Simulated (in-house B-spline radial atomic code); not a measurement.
# Fe¹⁰⁺: density, ELF and screening along the radius

How do the shells of Fe¹⁰⁺ show in real space, and how much do the settings move them?

Method: several methods, spin-polarised, as named in each step; spherical all-electron atom at the radial basis limit. Code: in-house B-spline radial atomic code version 1.

## Step 1: What is computed

| Item | Value |
| --- | --- |
| element | iron (Z = 26) |
| charge | +10 |
| electrons | 16 |
| configuration | [Ne] 3s2 3p4 |
| nucleus | point (non-relativistic runs) or finite (X2C runs) |

Outer shells as boxes (Hund's rule):

[Ne] 3s2 3p4
```
[Ne] core
3s [↑↓]
3p [↑↓][↑ ][↑ ]
```

Where spins are not typed, each open shell is filled with up spins first.

## Step 2: Hartree-Fock, X2C, [Ne] 3s2 3p4

The run's settings:

```ini
Z = 26
electrons = 16.0
configuration = [Ne] 3s2 3p4
hamiltonian = x2c
method = hf
spin_polarised = True
nucleus = fermi
rms_radius = 3.7377
mass_number = 56
atomic_mass = 55.934935537
speed_of_light = 137.035999084
```

On the command line:

```console
> python run_scf.py task.json out
```

task.json lists these runs, among others, and the program works through them in turn.

From the run's result record (rounded, not every field):

```text
{
  "status": "converged",
  "scf [iteration, energy, orbital gradient]": [
    [1, -1226.05462089, 1.2],
    [2, -1232.8778534, 0.191],
    [3, -1232.98921069, 0.082],
    [4, -1233.01010686, 0.0355],
    [5, -1233.01496, 0.00449],
    [6, -1233.01505698, 0.000381],
    [7, -1233.01505751, 3.11e-05],
    [8, -1233.01505751, 7.27e-07],
    [9, -1233.01505751, 4.56e-08]
  ],
  "energy [hartree]": {"total": -1233.01505751, "kinetic": 1251.49246417, "nuclear": -2796.19922396, "coulomb": 358.569773736, "exact_exchange": -46.8780714613},
  "orbitals [hartree, bohr; first row names the columns]": [
    ["name", "occ", "eps", "<r>", "<r^2>", "<1/r>", "r_max"],
    ["1s up", 1.0, -273.42579, 0.058116, 0.0045555, 26.331, 0.037933],
    ["1s down", 1.0, -273.32458, 0.058097, 0.0045522, 26.337, 0.037927],
    ["2s up", 1.0, -42.083746, 0.26386, 0.08213, 5.674, 0.22117],
    ["2s down", 1.0, -42.00751, 0.26351, 0.081825, 5.6755, 0.22126],
    ["2p up", 3.0, -37.184453, 0.23307, 0.066516, 5.4935, 0.17923],
    ["2p down", 3.0, -37.040456, 0.23375, 0.066908, 5.4784, 0.17975],
    ["3s up", 1.0, -12.530536, 0.72226, 0.59279, 1.9766, 0.65924],
    ["3s down", 1.0, -11.975591, 0.72815, 0.60281, 1.9536, 0.66104],
    ["3p up", 3.0, -10.889276, 0.73013, 0.61325, 1.8679, 0.65727],
    ["3p down", 1.0, -10.633056, 0.73381, 0.62048, 1.8644, 0.65861]
  ],
  "sum_r [bohr^k]": {"-1": 108.3309, "1": 6.418652, "2": 4.229183},
  "specific_mass_shift [hartree m_e]": -257.7292,
  "radius_at_0.001 [bohr]": 1.818,
  "radius_enclosing_fraction [bohr]": {"0.5": 0.284, "0.9": 0.8761, "0.99": 1.312},
  "slater [hartree]": {
    "F0(3s up,3s up)": 1.2434,
    "F0(3s up,3s down)": 1.2385,
    "F0(3s up,3p up)": 1.2367,
    "G1(3s up,3p up)": 0.82478,
    "F0(3s up,3p down)": 1.2337,
    "F0(3s down,3s down)": 1.2336,
    "F0(3s down,3p up)": 1.2318,
    "F0(3s down,3p down)": 1.2288,
    "G1(3s down,3p down)": 0.81957,
    "F0(3p up,3p up)": 1.2316,
    "F2(3p up,3p up)": 0.62994,
    "F0(3p up,3p down)": 1.2286,
    "F2(3p up,3p down)": 0.62734,
    "F0(3p down,3p down)": 1.2257,
    "F2(3p down,3p down)": 0.62479
  }
}
```

Wall time 0.31 s (1 thread, shared host).

radius_at_0.001 is where the density falls to 0.001 electrons per bohr³.

The record's radial tables, every 2nd point:

```tsv
r (bohr)	4πr²n (1/bohr)	ELF	screened charge r·V (e)	reduced gradient s	4πr²(n↑−n↓)
0.00611	4.742	0.9997	25.34	0.5091	0.0004102
0.00862	8.020	0.9995	25.08	0.4923	0.0009980
0.0122	12.95	0.9991	24.72	0.4955	0.002719
0.0172	19.37	0.9982	24.23	0.5196	0.007886
0.0243	26.23	0.9950	23.59	0.5689	0.02359
0.0343	30.92	0.9793	22.78	0.6491	0.06840
0.0485	30.65	0.8764	21.78	0.7524	0.1838
0.0684	26.25	0.4781	20.58	0.7733	0.4274
0.0967	24.52	0.2756	19.13	0.4894	0.8048
0.137	30.53	0.5715	17.42	0.2911	1.067
0.193	34.76	0.8312	15.64	0.4341	0.7265
0.272	24.88	0.7751	14.03	0.7585	0.01372
0.385	11.35	0.1616	12.67	0.9085	0.6657
0.543	10.11	0.4448	11.44	0.2914	2.871
0.767	9.308	0.8875	10.48	0.6896	3.038
1.08	3.136	0.7709	10.07	1.739	1.035
1.53	0.2661	0.1447	10.00	5.793	0.08774
2.16	0.003868	0.0007676	10.00	32.28	0.001259
```

## Step 3: TPSS, X2C, [Ne] 3s2 3p4

Changes to the settings of step 2:

```diff
@@ -4,3 +4,3 @@
 hamiltonian = x2c
-method = hf
+method = tpss,tpss
 spin_polarised = True
```

Result record:

```text
{
  "status": "converged",
  "iterations": 7,
  "energy [hartree]": {"total": -1233.77957536, "kinetic": 1251.69142324, "nuclear": -2796.47520934, "coulomb": 359.248559641, "xc": -48.2443488978},
  "orbitals [hartree, bohr; first row names the columns]": [
    ["name", "occ", "eps", "<r>"],
    ["1s up", 1.0, -267.17728, 0.058113],
    ["1s down", 1.0, -267.12522, 0.058105],
    ["2s up", 1.0, -39.789313, 0.26521],
    ["2s down", 1.0, -39.757208, 0.26509],
    ["2p up", 3.0, -35.309549, 0.23416],
    ["2p down", 3.0, -35.254046, 0.23415],
    ["3s up", 1.0, -11.713525, 0.72242],
    ["3s down", 1.0, -11.498078, 0.72534],
    ["3p up", 3.0, -10.363462, 0.72726],
    ["3p down", 1.0, -10.15599, 0.73083]
  ],
  "sum_r [bohr^k]": {"-1": 108.3422, "1": 6.411821, "2": 4.215761}
}
```

It took 0.3 s on 1 thread, shared host.

Meta-GGA runs start from a PBE run whose iterations are not counted.

Fields along the radius, from the same record (one point in 4):

```tsv
r (bohr)	4πr²n (1/bohr)	ELF	screened charge r·V (e)	reduced gradient s	4πr²(n↑−n↓)
0.00610	4.734	0.9997	25.34	0.5095	0.0003960
0.0122	12.96	0.9991	24.72	0.4960	0.002621
0.0242	26.15	0.9950	23.60	0.5686	0.02289
0.0484	30.66	0.8768	21.78	0.7513	0.1822
0.0964	24.53	0.2765	19.14	0.4929	0.7981
0.192	34.70	0.8283	15.67	0.4324	0.7301
0.383	11.53	0.1702	12.69	0.9107	0.6490
0.764	9.363	0.8857	10.49	0.6857	3.043
1.52	0.2793	0.1540	10.00	5.631	0.09382
```

## Step 4: PBE, non-rel., [He] 2s2 2p5 3s2 3p5

The run's settings:

```ini
Z = 26
electrons = 16.0
configuration = [He] 2s2 2p5 3s2 3p5
hamiltonian = nr
method = pbe,pbe
spin_polarised = True
```

Result record:

```text
{
  "status": "converged",
  "iterations": 8,
  "energy [hartree]": {"total": -1198.89168105, "kinetic": 1198.26992169, "nuclear": -2687.67723369, "coulomb": 335.98239539, "xc": -45.4667644399},
  "orbitals [hartree, bohr; first row names the columns]": [
    ["name", "occ", "eps", "<r>"],
    ["1s up", 1.0, -267.14667, 0.059134],
    ["1s down", 1.0, -266.98046, 0.059103],
    ["2s up", 1.0, -40.78295, 0.2653],
    ["2s down", 1.0, -40.524429, 0.26577],
    ["2p up", 3.0, -36.99352, 0.23127],
    ["2p down", 2.0, -36.681686, 0.2319],
    ["3s up", 1.0, -11.853909, 0.71432],
    ["3s down", 1.0, -11.738572, 0.71701],
    ["3p up", 3.0, -10.629273, 0.71028],
    ["3p down", 2.0, -10.510204, 0.71376]
  ],
  "sum_r [bohr^k]": {"-1": 103.3722, "1": 6.79661, "2": 4.590141}
}
```

It took 0.12 s on 1 thread, shared host.

Fields along the radius, from the same record (one point in 4):

```tsv
r (bohr)	4πr²n (1/bohr)	ELF	screened charge r·V (e)	reduced gradient s	4πr²(n↑−n↓)
0.00607	4.053	0.9997	25.38	0.4078	0.0001712
0.0121	11.78	0.9993	24.78	0.4515	0.004840
0.0241	25.15	0.9960	23.70	0.5482	0.06255
0.0479	30.51	0.9043	21.98	0.7469	0.5473
0.0953	23.09	0.2602	19.48	0.5553	2.700
0.190	31.51	0.8062	16.15	0.4452	4.506
0.378	11.10	0.1298	13.07	0.8099	1.489
0.752	11.04	0.8898	10.56	0.6564	1.545
1.50	0.3206	0.1547	10.00	5.420	0.04108
```

## Step 5: r2SCAN, X2C, [Ne] 3s1 3p4 4f1

The run's settings:

```ini
Z = 26
electrons = 16.0
configuration = [Ne] 3s1 3p4 4f1
hamiltonian = x2c
method = r2scan
spin_polarised = True
nucleus = fermi
rms_radius = 3.7377
mass_number = 56
atomic_mass = 55.934935537
speed_of_light = 137.035999084
```

Result record:

```text
{
  "status": "converged",
  "iterations": 8,
  "energy [hartree]": {"total": -1225.62146023, "kinetic": 1243.34117734, "nuclear": -2770.66857174, "coulomb": 349.113471982, "xc": -47.4075378206},
  "orbitals [hartree, bohr; first row names the columns]": [
    ["name", "occ", "eps", "<r>"],
    ["1s up", 1.0, -268.42722, 0.058157],
    ["1s down", 1.0, -268.32301, 0.058149],
    ["2s up", 1.0, -40.724461, 0.26454],
    ["2s down", 1.0, -40.669219, 0.26441],
    ["2p up", 3.0, -36.238716, 0.23347],
    ["2p down", 3.0, -36.137675, 0.23352],
    ["3s up", 1.0, -12.267479, 0.71404],
    ["3p up", 3.0, -10.883766, 0.71729],
    ["3p down", 1.0, -10.396304, 0.72323],
    ["4f up", 1.0, -3.7177833, 1.4945]
  ],
  "sum_r [bohr^k]": {"-1": 107.3437, "1": 7.129862, "2": 6.049321}
}
```

It took 0.38 s on 1 thread, shared host.

The record's radial tables, every 4th point:

```tsv
r (bohr)	4πr²n (1/bohr)	ELF	screened charge r·V (e)	reduced gradient s	4πr²(n↑−n↓)
0.00732	6.239	0.9996	25.22	0.4991	0.05162
0.0155	17.18	0.9985	24.41	0.5110	0.1402
0.0329	30.41	0.9822	22.92	0.6371	0.2486
0.0697	26.09	0.4623	20.56	0.7617	0.4693
0.148	31.93	0.6518	17.14	0.3094	1.563
0.313	18.46	0.5934	13.67	0.9087	0.01363
0.663	9.233	0.7337	11.16	0.4910	5.529
1.41	1.183	0.02965	10.12	1.664	0.9989
2.98	0.03281	0.0008876	10.00	9.046	0.03280
```

## Step 6: r2SCAN, X2C, [He] 2s2 2p5 3s2 3p4 4s1

Changes to the settings of step 5:

```diff
@@ -2,3 +2,3 @@
 electrons = 16.0
-configuration = [Ne] 3s1 3p4 4f1
+configuration = [He] 2s2 2p5 3s2 3p4 4s1
 hamiltonian = x2c
```

Result record:

```text
{
  "status": "converged",
  "iterations": 8,
  "energy [hartree]": {"total": -1202.49800369, "kinetic": 1220.33166952, "nuclear": -2706.76946072, "coulomb": 329.3393001, "xc": -45.3995125837},
  "orbitals [hartree, bohr; first row names the columns]": [
    ["name", "occ", "eps", "<r>"],
    ["1s up", 1.0, -271.09552, 0.058145],
    ["1s down", 1.0, -270.80425, 0.058087],
    ["2s up", 1.0, -42.290779, 0.2612],
    ["2s down", 1.0, -41.942632, 0.26166],
    ["2p up", 3.0, -38.036056, 0.22937],
    ["2p down", 2.0, -37.568956, 0.23029],
    ["3s up", 1.0, -12.553114, 0.69941],
    ["3s down", 1.0, -12.241747, 0.70559],
    ["3p up", 3.0, -11.192741, 0.69856],
    ["3p down", 1.0, -10.866423, 0.7048],
    ["4s up", 1.0, -5.5178581, 1.4661]
  ],
  "sum_r [bohr^k]": {"-1": 104.8971, "1": 7.459344, "2": 6.280239}
}
```

It took 0.31 s on 1 thread, shared host.

The record's radial tables, every 4th point:

```tsv
r (bohr)	4πr²n (1/bohr)	ELF	screened charge r·V (e)	reduced gradient s	4πr²(n↑−n↓)
0.00729	6.287	0.9997	25.25	0.4975	0.01655
0.0154	17.28	0.9989	24.46	0.5099	0.05828
0.0326	30.53	0.9863	23.03	0.6399	0.2756
0.0690	25.34	0.4757	20.79	0.8085	1.712
0.146	29.22	0.6245	17.55	0.3137	5.227
0.309	16.62	0.4580	14.09	0.9438	2.138
0.653	11.23	0.8334	11.27	0.4982	3.802
1.38	1.489	0.1788	10.13	1.295	1.160
2.92	0.01451	0.9971	10.00	15.60	0.01451
```

## Step 7: The runs side by side

| run | total energy (hartree) | highest level (eV) | radius holding 50 / 90 / 99 % (bohr) | radius at n = 0.001 (bohr) | ELF minima on the full grid (bohr) |
| --- | --- | --- | --- | --- | --- |
| Hartree-Fock, X2C, [Ne] 3s2 3p4 | -1233.0151 | -289.34 | 0.284 / 0.876 / 1.31 | 1.82 | 0.097, 0.46 |
| TPSS, X2C, [Ne] 3s2 3p4 | -1233.7796 | -276.36 | 0.284 / 0.874 / 1.31 | 1.82 | 0.096, 0.46 |
| PBE, non-rel., [He] 2s2 2p5 3s2 3p5 | -1198.8917 | -286.00 | 0.318 / 0.892 / 1.31 | 1.81 | 0.095, 0.38 |
| r2SCAN, X2C, [Ne] 3s1 3p4 4f1 | -1225.6215 | -101.17 | 0.286 / 0.982 / 2.02 | 2.64 | 0.10, 0.46 |
| r2SCAN, X2C, [He] 2s2 2p5 3s2 3p4 4s1 | -1202.4980 | -150.15 | 0.317 / 1.00 / 1.92 | 2.50 | 0.10, 0.37, 1.1 |

What this shows: In the first run ELF has 2 minima on the grid, which mark the borders between shells. On the record's full grid the screened charge (r times the electrostatic potential) falls from 25.9 near the nucleus to 10.00 at 2.6 bohr; far out it tends to the net charge, 10. The radius that holds 99 % of the electrons runs from 1.31 bohr (TPSS, X2C, [Ne] 3s2 3p4) to 2.02 bohr (r2SCAN, X2C, [Ne] 3s1 3p4 4f1). The grid is coarse (about 19 % a step), so the places of minima are rough. For X2C runs ELF uses the non-relativistic kinetic energy density, and the fields carry no picture-change correction.
